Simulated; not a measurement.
**CH5ClGe: molecular dynamics**

The plan is to follow the molecule's vibrations and see whether its bonds hold. The start is relaxed first. Runs: 100 steps of 0.5 fs under a Nosé-Hoover thermostat at 500 K; 100 steps of 0.5 fs under a Nosé-Hoover thermostat at 500 K; 100 steps of 0.5 fs under a Nosé-Hoover thermostat at 500 K. SMILES of the start: [CH3][GeH2][Cl].

All numbers below are computed with an electronic-structure code (RKS PBE-D4/def2-SVP).

## 1. The system as given

Bond lengths: Ge1–H2 1.550 Å, Ge1–H3 1.550 Å, Ge1–C4 1.959 Å, C4–H5 1.110 Å, C4–H6 1.110 Å, C4–H7 1.110 Å, Ge1–Cl8 2.218 Å. Angles: H2–Ge1–H3 109.5°, H2–Ge1–C4 109.5°, H2–Ge1–Cl8 109.5°, H3–Ge1–C4 109.5°, H3–Ge1–Cl8 109.5°, C4–Ge1–Cl8 109.5°, Ge1–C4–H5 109.5°, Ge1–C4–H6 109.5°, Ge1–C4–H7 109.5°, H5–C4–H6 109.4°, H5–C4–H7 109.4°, H6–C4–H7 109.4°.

Structure file:

```xyz
8

Ge    0.0000    0.0000    0.0000
H     0.0000    0.0000    1.5500
H     1.4616    0.0000   -0.5162
C    -0.9232    1.5994   -0.6527
H    -1.9758    1.3458   -0.8971
H    -0.9048    2.3840    0.1322
H    -0.4128    1.9760   -1.5636
Cl   -1.0456   -1.8115   -0.7393
```

## 2. Relaxing the start

Input file input.yaml:

```yaml
crystal:
  periodic: [false, false, false]
  atoms:
    - { symbol: Ge, position_ang: [0.0, 0.0, 0.0] }
    - { symbol: H, position_ang: [0.0, 0.0, 1.55] }
    - { symbol: H, position_ang: [1.4616, 0.0, -0.5162] }
    - { symbol: C, position_ang: [-0.9232, 1.5994, -0.6527] }
    - { symbol: H, position_ang: [-1.9758, 1.3458, -0.8971] }
    - { symbol: H, position_ang: [-0.9048, 2.384, 0.1322] }
    - { symbol: H, position_ang: [-0.4128, 1.976, -1.5636] }
    - { symbol: Cl, position_ang: [-1.0456, -1.8115, -0.7393] }
basis:
  gaussian: { orbitals: def2-SVP }
hamiltonian:
  xc: pbe
  dispersion: d4
relax:
  f_tol: 0.02
  max_steps: 40
```

Started as:

```
$ dft run input.yaml --threads 1 --pin off --max-ram 2048MiB --backend cpu --events-out ev --progress --plain --runs-dir out
```

Output, shortened:

```text
Warning: RAYON_NUM_THREADS=1 ignored (pool sized by the plan → 1); use --threads N
[...]
Functional definition: PBE
[...]
994 factors; their error is unknown
[...]
mean field -70133.24196996 eV, -2577.3491043771 hartree, gradient 2.0e-5 eV, S^2 0.000000; 0 other end points of the search recorded, 0 dependent functions left out
[...]
reference -70133.24200287 eV, -2577.3491055867 hartree; 30, 30 occupied and 59, 59 virtual orbitals, 994 factors
relax step   1: F+E_penalty+E_count = -70133.38552162 eV  Δ(F+E_penalty+E_count) = +0.000e0 eV  max|allowed force component| = 3.923e-1 eV/Å  Δτ_max = 0.0000 Å  (25 SCF iters, accepted)
[...]
relax step   3: F+E_penalty+E_count = -70133.42038334 eV  Δ(F+E_penalty+E_count) = -1.246e-2 eV  max|allowed force component| = 4.471e-2 eV/Å  Δτ_max = 0.0346 Å  (27 SCF iters, accepted)
[...]
relax step   5: F+E_penalty+E_count = -70133.42199103 eV  Δ(F+E_penalty+E_count) = +8.388e-3 eV  max|allowed force component| = 6.208e-1 eV/Å  Δτ_max = 0.1946 Å  (26 SCF iters, rejected (line search))
[...]
relax step   7: F+E_penalty+E_count = -70133.44082604 eV  Δ(F+E_penalty+E_count) = -3.791e-3 eV  max|allowed force component| = 1.253e-1 eV/Å  Δτ_max = 0.0978 Å  (25 SCF iters, accepted)
[...]
relax step   9: F+E_penalty+E_count = -70133.44324907 eV  Δ(F+E_penalty+E_count) = -1.271e-3 eV  max|allowed force component| = 3.152e-2 eV/Å  Δτ_max = 0.0255 Å  (26 SCF iters, accepted)
[...]
relax step  10: F+E_penalty+E_count = -70133.44345119 eV  Δ(F+E_penalty+E_count) = -2.021e-4 eV  max|allowed force component| = 1.358e-3 eV/Å  Δτ_max = 0.0117 Å  (27 SCF iters, accepted)
994 factors; their error is unknown
[...]
mean field -70133.29874379 eV, -2577.3511907771 hartree, gradient 1.4e-5 eV, S^2 0.000000; 1 other end points of the search recorded, 0 dependent functions left out
[...]
reference -70133.29877675 eV, -2577.3511919882 hartree; 30, 30 occupied and 59, 59 virtual orbitals, 994 factors
Total energy: -70133.44348415 eV, -2577.3565098872 hartree
Atom 0 at     0.002522     0.027572     0.033877 Å, force     0.000504    -0.000648    -0.000146 eV/Å
Atom 1 at    -0.237654    -0.182497     1.551900 Å, force    -0.001358    -0.001081     0.000098 eV/Å
Atom 2 at     1.520463     0.059691    -0.283968 Å, force     0.000127     0.000081    -0.000078 eV/Å
Atom 3 at    -0.932495     1.602128    -0.652843 Å, force    -0.000873     0.000404    -0.000354 eV/Å
Atom 4 at    -2.019431     1.505265    -0.468479 Å, force     0.000211     0.000445     0.001336 eV/Å
Atom 5 at    -0.558597     2.512917    -0.143585 Å, force     0.000807     0.000739    -0.000520 eV/Å
Atom 6 at    -0.759552     1.699773    -1.741553 Å, force    -0.000476    -0.001185    -0.000626 eV/Å
Atom 7 at    -0.815855    -1.731149    -0.982049 Å, force     0.001058     0.001245     0.000292 eV/Å
Dipole moment:     0.062713     0.463929     0.121220 e Å
```

Run time: 27 s. Hardware: 1 thread of Arm Neoverse V2, shared host; peak memory 0.12 GiB.

Relaxation path:

```
step  energy from step 1 (eV)  largest force component (eV/Å)
   1                   0.0000                          0.3923
   2                  -0.0224                          0.2275
   3                  -0.0349                          0.0447
   4                  -0.0449                          0.0636
  5x                  -0.0365                          0.6208
   6                  -0.0515                          0.0263
   7                  -0.0553                          0.1253
   8                  -0.0565                          0.1870
   9                  -0.0577                          0.0315
  10                  -0.0579                          0.0014
```

Step 1 is the start. 1 step was tried and not accepted (marked x).

After: Bond lengths: Ge1–H2 1.551 Å, Ge1–H3 1.551 Å, Ge1–C4 1.956 Å, C4–H5 1.107 Å, C4–H6 1.108 Å, C4–H7 1.107 Å, Ge1–Cl8 2.190 Å. Angles: H2–Ge1–H3 110.8°, H2–Ge1–C4 112.2°, H2–Ge1–Cl8 106.7°, H3–Ge1–C4 112.3°, H3–Ge1–Cl8 106.7°, C4–Ge1–Cl8 107.8°, Ge1–C4–H5 109.9°, Ge1–C4–H6 109.8°, Ge1–C4–H7 110.0°, H5–C4–H6 109.1°, H5–C4–H7 109.0°, H6–C4–H7 109.1°.

## 3. Run 1

100 steps of 0.5 fs under a Nosé-Hoover thermostat at 500 K, from the relaxed start.

Input file input.yaml:

```yaml
crystal:
  periodic: [false, false, false]
  atoms:
    - { symbol: Ge, position_ang: [0.002522, 0.027572, 0.033877] }
    - { symbol: H, position_ang: [-0.237654, -0.182497, 1.5519] }
    - { symbol: H, position_ang: [1.520463, 0.059691, -0.283968] }
    - { symbol: C, position_ang: [-0.932495, 1.602128, -0.652843] }
    - { symbol: H, position_ang: [-2.019431, 1.505265, -0.468479] }
    - { symbol: H, position_ang: [-0.558597, 2.512917, -0.143585] }
    - { symbol: H, position_ang: [-0.759552, 1.699773, -1.741553] }
    - { symbol: Cl, position_ang: [-0.815855, -1.731149, -0.982049] }
basis:
  gaussian: { orbitals: def2-SVP }
hamiltonian:
  xc: pbe
  dispersion: d4
md:
  timestep: 0.5
  n_steps: 100
  ensemble: nvt_nose_hoover
  temperature: 500.0
  initial_velocities: maxwell_boltzmann
  seed: 645266
  nose_hoover: { tau: 100.0, chain_length: 3 }
```

Started as:

```
$ dft run input.yaml --threads 1 --pin off --max-ram 2048MiB --backend cpu --events-out ev --progress --plain --runs-dir out
```

Output, shortened:

```text
Warning: RAYON_NUM_THREADS=1 ignored (pool sized by the plan → 1); use --threads N
[...]
[... 1 set-up line as earlier in the session ...]
[...]
994 factors; their error is unknown
[...]
mean field -70133.29874192 eV, -2577.3511907084 hartree, gradient 1.8e-5 eV, S^2 0.000000; 0 other end points of the search recorded, 0 dependent functions left out
[...]
reference -70133.29877497 eV, -2577.3511919227 hartree; 30, 30 occupied and 59, 59 virtual orbitals, 994 factors
md step     0: t =     0.00 fs  T =   500.0 K  F+E_penalty+E_count = -70133.44344935 eV  E_kin = 0.387780 eV  conserved = -70133.05566935 eV  (25 SCF iters)
[...]
md step    12: t =     6.00 fs  T =   206.7 K  F+E_penalty+E_count = -70133.21503999 eV  E_kin = 0.160304 eV  conserved = -70133.05488860 eV  (28 SCF iters, 3 dispersion substeps)
[...]
md step    24: t =    12.00 fs  T =   192.1 K  F+E_penalty+E_count = -70133.20280584 eV  E_kin = 0.149004 eV  conserved = -70133.05463581 eV  (28 SCF iters, 3 dispersion substeps)
[...]
md step    36: t =    18.00 fs  T =   312.1 K  F+E_penalty+E_count = -70133.29421965 eV  E_kin = 0.242045 eV  conserved = -70133.05496284 eV  (27 SCF iters, 3 dispersion substeps)
[...]
md step    48: t =    24.00 fs  T =   280.3 K  F+E_penalty+E_count = -70133.26687164 eV  E_kin = 0.217411 eV  conserved = -70133.05475435 eV  (28 SCF iters, 3 dispersion substeps)
md step    49: t =    24.50 fs  T =   280.1 K  F+E_penalty+E_count = -70133.26647017 eV  E_kin = 0.217231 eV  conserved = -70133.05478526 eV  (28 SCF iters, 3 dispersion substeps)
```

## 4. The log goes on: dynamics from the start

Output, continued, shortened:

```text
md step    50: t =    25.00 fs  T =   279.1 K  F+E_penalty+E_count = -70133.26550070 eV  E_kin = 0.216463 eV  conserved = -70133.05484098 eV  (28 SCF iters, 3 dispersion substeps)
[...]
md step    62: t =    31.00 fs  T =   166.9 K  F+E_penalty+E_count = -70133.17567221 eV  E_kin = 0.129441 eV  conserved = -70133.05460377 eV  (28 SCF iters, 3 dispersion substeps)
[...]
md step    74: t =    37.00 fs  T =   245.7 K  F+E_penalty+E_count = -70133.23313269 eV  E_kin = 0.190530 eV  conserved = -70133.05442770 eV  (27 SCF iters, 3 dispersion substeps)
[...]
md step    86: t =    43.00 fs  T =   399.0 K  F+E_penalty+E_count = -70133.34553564 eV  E_kin = 0.309438 eV  conserved = -70133.05524014 eV  (27 SCF iters, 3 dispersion substeps)
[...]
Total energy: -70133.14532387 eV, -2577.3455526990 hartree
Atom 0 at    -0.018693     0.047412     0.013724 Å, force     0.230695    -1.200081     0.555815 eV/Å
Atom 1 at    -0.034246    -0.255185     1.574919 Å, force    -0.502974     0.235084    -0.417985 eV/Å
Atom 2 at     1.540601    -0.037942    -0.159613 Å, force    -0.239461     0.308157    -0.463945 eV/Å
Atom 3 at    -0.903290     1.705917    -0.599778 Å, force     0.111281    -0.903706     1.129957 eV/Å
Atom 4 at    -2.026647     1.676962    -0.476143 Å, force     0.905296     0.143213    -0.076167 eV/Å
Atom 5 at    -0.364548     2.381165     0.110131 Å, force    -0.554455     0.398703    -0.414898 eV/Å
Atom 6 at    -0.559620     1.830059    -1.625437 Å, force    -0.081060     0.401309    -0.538494 eV/Å
Atom 7 at    -0.799640    -1.806959    -0.973227 Å, force     0.130678     0.617320     0.225715 eV/Å
Dipole moment:     0.025293     0.580014     0.083052 e Å
```

It took 3.9 min on 1 thread of Arm Neoverse V2, shared host; peak memory 0.12 GiB.

## 5. Frames and traces

One step in 6; energies are changes from step 0:

```
time (fs)  T (K)  potential energy change (meV/atom)  conserved energy change (meV/atom)
      0.0    500                                 0.0                                0.00
      3.0    305                                19.1                                0.16
      6.0    207                                28.6                                0.10
      9.0    167                                32.4                                0.14
     12.0    192                                30.1                                0.13
     15.0    289                                20.7                                0.10
     18.0    312                                18.7                                0.09
     21.0    256                                24.3                                0.11
     24.0    280                                22.1                                0.11
     27.0    245                                25.6                                0.08
     30.0    140                                36.1                                0.18
     33.0    225                                27.9                                0.07
     36.0    207                                30.0                                0.17
     39.0    369                                14.5                                0.09
     42.0    434                                 8.7                                0.06
     45.0    244                                27.6                                0.17
     48.0    170                                35.0                                0.11
     50.0    148                                37.3                                0.11
```

time (fs), T (K) and a bar:
```
      0.0        500 ##############################
      2.0        386 ####################
      4.5        234 #######
      6.5        196 ####
      8.5        161 #
     11.0        200 ####
     13.0        194 ####
     15.0        289 ############
     17.5        336 ################
     19.5        245 ########
     21.5        266 ##########
     24.0        280 ###########
     26.0        270 ##########
     28.5        178 ###
     30.5        149 
     32.5        221 ######
     35.0        200 ####
     37.0        246 ########
     39.0        369 ###################
     41.5        436 #########################
     43.5        366 ###################
     45.5        212 #####
     48.0        170 ##
     50.0        148
```

## 6. Positions and forces

Positions (Å) and forces (eV/Å):

```xyz
8
time_fs=6.0 T=207 dE=0.2284
Ge   -0.004    0.023    0.023    0.673   -0.294    1.259
H    -0.132   -0.201    1.621   -0.289    0.200   -0.856
H     1.587   -0.056   -0.114   -0.671    0.290   -0.357
C    -0.933    1.598   -0.643   -0.488    1.061   -0.074
H    -2.041    1.693   -0.524    0.264   -0.709    0.342
H    -0.546    2.478   -0.086    0.205   -0.009   -0.055
H    -0.803    1.813   -1.721    0.445   -0.234   -0.091
Cl   -0.805   -1.724   -0.970   -0.138   -0.306   -0.169
8
time_fs=12.5 T=190 dE=0.2426
Ge   -0.009    0.017    0.015   -0.404    0.483   -0.312
H    -0.135   -0.165    1.492   -0.585   -0.094    1.138
H     1.495   -0.079   -0.070    0.777    0.267   -0.615
C    -0.940    1.623   -0.635    1.151    0.656   -0.827
H    -2.026    1.661   -0.468   -0.194   -0.306    0.076
H    -0.472    2.442   -0.040   -0.176    0.040   -0.087
H    -0.710    1.863   -1.730   -0.261   -0.410    0.988
Cl   -0.795   -1.720   -0.958   -0.308   -0.635   -0.362
8
time_fs=19.0 T=260 dE=0.1907
Ge   -0.015    0.014    0.009    0.622    0.817    1.250
H    -0.326   -0.141    1.594    0.221    0.036   -0.875
H     1.563    0.003   -0.235   -0.626    0.069    0.075
C    -0.924    1.661   -0.630    0.228   -1.175    1.902
H    -2.000    1.514   -0.393    0.199    0.354   -0.336
H    -0.452    2.442   -0.011   -0.222    0.339    0.115
H    -0.661    1.816   -1.645   -0.042    0.301   -1.664
Cl   -0.788   -1.724   -0.951   -0.380   -0.740   -0.467
8
time_fs=25.0 T=279 dE=0.1779
Ge   -0.018    0.014    0.008    0.297    1.111    0.277
H    -0.453   -0.117    1.496    0.392   -0.128    0.051
H     1.488    0.103   -0.383   -0.030   -0.181    0.346
C    -0.890    1.674   -0.603    0.191   -0.504   -1.166
H    -1.962    1.472   -0.415   -0.109    0.397   -0.112
H    -0.520    2.524    0.020   -0.136   -0.167   -0.337
H    -0.706    1.813   -1.735   -0.245    0.087    1.414
Cl   -0.785   -1.734   -0.949   -0.359   -0.615   -0.475
8
time_fs=31.0 T=167 dE=0.2678
Ge   -0.020    0.020    0.009   -0.180    0.803   -0.391
H    -0.466   -0.137    1.437    0.235   -0.182    0.855
H     1.423    0.149   -0.429    0.750   -0.240    0.229
C    -0.856    1.669   -0.589   -1.447   -0.224    0.574
H    -1.952    1.550   -0.467   -0.140   -0.083    0.252
H    -0.613    2.581   -0.022    0.439    0.019    0.206
H    -0.786    1.864   -1.639    0.600    0.232   -1.345
Cl   -0.786   -1.750   -0.951   -0.256   -0.324   -0.380
8
time_fs=37.5 T=275 dE=0.1880
Ge   -0.021    0.030    0.008    0.799   -0.153    0.995
H    -0.366   -0.209    1.581    0.411    0.180   -0.971
H     1.535    0.108   -0.372   -0.678   -0.163    0.360
C    -0.860    1.666   -0.581   -1.204    1.308   -1.012
H    -1.978    1.618   -0.454    0.442   -0.178   -0.027
H    -0.572    2.599   -0.025    0.254   -0.608    0.079
H    -0.704    1.933   -1.674    0.068   -0.497    0.723
Cl   -0.790   -1.772   -0.957   -0.091    0.111   -0.147
8
time_fs=44.0 T=326 dE=0.1563
Ge   -0.020    0.041    0.011   -0.230   -0.411   -0.577
H    -0.137   -0.234    1.480   -0.406   -0.075    0.994
H     1.484    0.009   -0.203    0.561    0.147   -0.409
C    -0.896    1.691   -0.592    1.545   -0.459   -0.232
H    -1.963    1.624   -0.439   -0.809    0.145   -0.112
H    -0.425    2.467    0.036   -0.184    0.252    0.149
H    -0.557    1.874   -1.638   -0.506   -0.005    0.133
Cl   -0.795   -1.792   -0.966    0.029    0.407    0.053
8
time_fs=50.0 T=148 dE=0.2982
Ge   -0.019    0.047    0.014    0.231   -1.200    0.556
H    -0.034   -0.255    1.575   -0.503    0.235   -0.418
H     1.541   -0.038   -0.160   -0.239    0.308   -0.464
C    -0.903    1.706   -0.600    0.111   -0.904    1.130
H    -2.027    1.677   -0.476    0.905    0.143   -0.076
H    -0.364    2.381    0.110   -0.554    0.399   -0.415
H    -0.560    1.830   -1.625   -0.081    0.401   -0.538
Cl   -0.800   -1.807   -0.973    0.131    0.617    0.226
```

Reading of run 1. Against a set 500 K the second half averages 252 K with a spread of 90 K; 26 meV/atom has gone into potential energy, and a thermostat that acts over some 100 fs has not made it up in 50 fs. The conserved energy strays from its start by at most 0.18 meV/atom, 0.7 % of the mean kinetic energy, so a step of 0.5 fs is short enough over this time. The bonds all hold.

## 7. Run 2

100 steps of 0.5 fs under a Nosé-Hoover thermostat at 500 K, from the relaxed start.

Changes to input.yaml since step 3:

```diff
@@ -22,3 +22,2 @@
   initial_velocities: maxwell_boltzmann
-  seed: 645266
-  nose_hoover: { tau: 100.0, chain_length: 3 }
+  seed: 238642
```

Started as:

```
$ dft run input.yaml --threads 1 --pin off --max-ram 2048MiB --backend cpu --events-out ev --progress --plain --runs-dir out
```

Output, shortened:

```text
Warning: RAYON_NUM_THREADS=1 ignored (pool sized by the plan → 1); use --threads N
[...]
[... 1 set-up line as earlier in the session ...]
[...]
994 factors; their error is unknown
[...]
mean field -70133.29874192 eV, -2577.3511907084 hartree, gradient 1.8e-5 eV, S^2 0.000000; 0 other end points of the search recorded, 0 dependent functions left out
[...]
reference -70133.29877497 eV, -2577.3511919227 hartree; 30, 30 occupied and 59, 59 virtual orbitals, 994 factors
md step     0: t =     0.00 fs  T =   500.0 K  F+E_penalty+E_count = -70133.44344935 eV  E_kin = 0.387780 eV  conserved = -70133.05566935 eV  (25 SCF iters)
[...]
md step    12: t =     6.00 fs  T =   276.2 K  F+E_penalty+E_count = -70133.26814571 eV  E_kin = 0.214186 eV  conserved = -70133.05420225 eV  (28 SCF iters, 3 dispersion substeps)
[...]
md step    24: t =    12.00 fs  T =   230.5 K  F+E_penalty+E_count = -70133.23217310 eV  E_kin = 0.178779 eV  conserved = -70133.05439299 eV  (27 SCF iters, 3 dispersion substeps)
[...]
md step    36: t =    18.00 fs  T =   187.6 K  F+E_penalty+E_count = -70133.19581546 eV  E_kin = 0.145498 eV  conserved = -70133.05295973 eV  (28 SCF iters, 3 dispersion substeps)
[...]
md step    48: t =    24.00 fs  T =   289.7 K  F+E_penalty+E_count = -70133.27213954 eV  E_kin = 0.224694 eV  conserved = -70133.05287091 eV  (27 SCF iters, 3 dispersion substeps)
md step    49: t =    24.50 fs  T =   264.1 K  F+E_penalty+E_count = -70133.25155710 eV  E_kin = 0.204839 eV  conserved = -70133.05239469 eV  (27 SCF iters, 3 dispersion substeps)
```

## 8. The log goes on: dynamics from the start

Output, continued, shortened:

```text
md step    50: t =    25.00 fs  T =   265.8 K  F+E_penalty+E_count = -70133.25285649 eV  E_kin = 0.206119 eV  conserved = -70133.05266018 eV  (27 SCF iters, 3 dispersion substeps)
[...]
md step    62: t =    31.00 fs  T =   165.7 K  F+E_penalty+E_count = -70133.17267148 eV  E_kin = 0.128489 eV  conserved = -70133.05302501 eV  (27 SCF iters, 3 dispersion substeps)
[...]
md step    74: t =    37.00 fs  T =   311.9 K  F+E_penalty+E_count = -70133.28347139 eV  E_kin = 0.241876 eV  conserved = -70133.05442952 eV  (27 SCF iters, 3 dispersion substeps)
[...]
md step    86: t =    43.00 fs  T =   267.3 K  F+E_penalty+E_count = -70133.24322289 eV  E_kin = 0.207271 eV  conserved = -70133.05381425 eV  (26 SCF iters, 3 dispersion substeps)
[...]
Total energy: -70133.23924086 eV, -2577.3490040845 hartree
Atom 0 at     0.020997     0.032629     0.031095 Å, force     0.144540    -0.949850     0.053851 eV/Å
Atom 1 at    -0.256622    -0.204944     1.509807 Å, force    -0.048300    -0.008009     0.522625 eV/Å
Atom 2 at     1.569462    -0.046090    -0.203475 Å, force    -0.306822     0.273790    -0.106501 eV/Å
Atom 3 at    -0.971537     1.509115    -0.666888 Å, force    -1.282516     1.001534     0.933398 eV/Å
Atom 4 at    -2.079102     1.348042    -0.908629 Å, force     1.255272    -0.167560     0.232520 eV/Å
Atom 5 at    -0.905407     2.347701     0.073750 Å, force    -0.155488    -0.249049    -0.080306 eV/Å
Atom 6 at    -0.429502     1.878930    -1.510726 Å, force     0.376556     0.414866    -1.405130 eV/Å
Atom 7 at    -0.839159    -1.702276    -0.972911 Å, force     0.016758    -0.315720    -0.150457 eV/Å
Dipole moment:     0.096012     0.523116     0.109351 e Å
```

It took 3.9 min on 1 thread of Arm Neoverse V2, shared host; peak memory 0.12 GiB.

(Part 1 of 2 ends here.)
